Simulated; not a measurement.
# The first electron to leave Mg³⁺

Aim: remove one electron from each of the outer sub-shells of Mg³⁺ ([He] 2s2 2p5) in turn, let the ion relax, and find the cheapest removal. The parent's configuration is the lowest that an earlier search found at this level.

Program: a radial shooting solver on a logarithmic mesh, Libxc functionals. Level of theory: scalar-relativistic Kohn-Sham, LDA (Slater exchange, Perdew-Wang correlation), spin-polarised, spherical densities, finite nucleus; open shells are filled with parallel spins first. These are calculated values, not measurements, unless marked.

1 further run of the same task is left out (set aside as unsound or not needed).

### 1 Starting point

```
element            : magnesium (Z = 12)
charge             : +3
electrons          : 9
configuration      : [He] 2s2 2p5
nuclear rms radius : 3.057 fm
```

The outer shells:

Mg³⁺
```
[He] core
2s [↑↓]
2p [↑↓][↑↓][↑ ]
```

In the logs a row gives level, spin channel, occupation and eigenvalue; Etot, Ekin, Encl (electron-nucleus), Eh (Hartree) and Exc are energies, all in hartree; err is the last residual, it the number of iterations.

### 2 The parent, Mg³⁺

The parent was computed earlier with the same settings: E = -195.644395 hartree. Its outer levels (eV):

| level | occupation | energy (eV) |
| --- | --- | --- |
| 1s up | 1 | -1311.5 |
| 1s down | 1 | -1310.0 |
| 2s up | 1 | -129.61 |
| 2s down | 1 | -127.10 |
| 2p up | 3 | -97.567 |
| 2p down | 2 | -94.836 |

### 3 Remove 2p: [He] 2s2 2p4

The run's settings:

```text
Z 12
configuration [He] 2s2 2p4
relativity scalar-relativistic
functional lda,pw
spin polarised
nucleus finite rms 3.057 fm
c 137.035999084
```

What it wrote:

```text
1s      1   1.0000         -49.75304570
2s      1   1.0000          -5.97233748
2p      1   3.0000          -4.83554549
1s      2   1.0000         -49.63109371
2s      2   1.0000          -5.75981118
2p      2   1.0000          -4.60007585
Etot -191.6082097002212
Ekin 191.73958452420032
Encl -435.7751560287884
Eh 65.63817462736034
Exc -13.210812822993486
err 4.946885277853811e-10
it 14
```

E − E(parent) = 109.83 eV.

### 4 Remove 2s: [He] 2s1 2p5

Changes since step 3:

```diff
@@ -1,3 +1,3 @@
 Z 12
-configuration [He] 2s2 2p4
+configuration [He] 2s1 2p5
 relativity scalar-relativistic
```

What it wrote:

```text
1s      1   1.0000         -49.66794250
2s      1   1.0000          -5.94707771
2p      1   3.0000          -4.78975877
1s      2   1.0000         -49.54351745
2s      2   0.0000          -5.72667372
2p      2   2.0000          -4.56703283
Etot -190.4485960414616
Ekin 190.56387194593506
Encl -433.8540977263643
Eh 66.03308507704499
Exc -13.1914553380774
err 9.413055513237627e-10
it 14
```

E − E(parent) = 141.38 eV.

### 5 Remove 1s: 1s1 2s2 2p5

Changes since step 4:

```diff
@@ -1,3 +1,3 @@
 Z 12
-configuration [He] 2s1 2p5
+configuration 1s1 2s2 2p5
 relativity scalar-relativistic
```

What it wrote:

```text
1s      1   1.0000         -53.99925688
2s      1   1.0000          -6.27858272
2p      1   3.0000          -5.20144894
1s      2   0.0000         -51.77931053
2s      2   1.0000          -6.05873624
2p      2   2.0000          -4.99010296
Etot -145.4704741596566
Ekin 145.44398804347202
Encl -336.69486877579993
Eh 57.22567638636802
Exc -11.445269813696697
err 1.0755776006689809e-09
it 14
```

E − E(parent) = 1365.3 eV.

### 6 Results

| case | final configuration | Δ-SCF (eV) | −ε of the level emptied (eV) |
| --- | --- | --- | --- |
| remove 2p | [He] 2s2 2p4 | 109.83 | 94.836 |
| remove 2s | [He] 2s1 2p5 | 141.38 | 127.10 |
| remove 1s | 1s1 2s2 2p5 | 1365.3 | 1310.0 |

Removal from 2p costs least (109.83 eV), ahead of 2s (141.38 eV). 2p is also the highest occupied level of the parent. NIST lists 109.27 eV (semi-empirical), between the same two configurations. Open shells are spherical and high-spin; term and fine-structure splittings are not resolved.

Run times: 4 timed runs behind this took 0.06 s of wall time each, on one thread (processor not recorded).
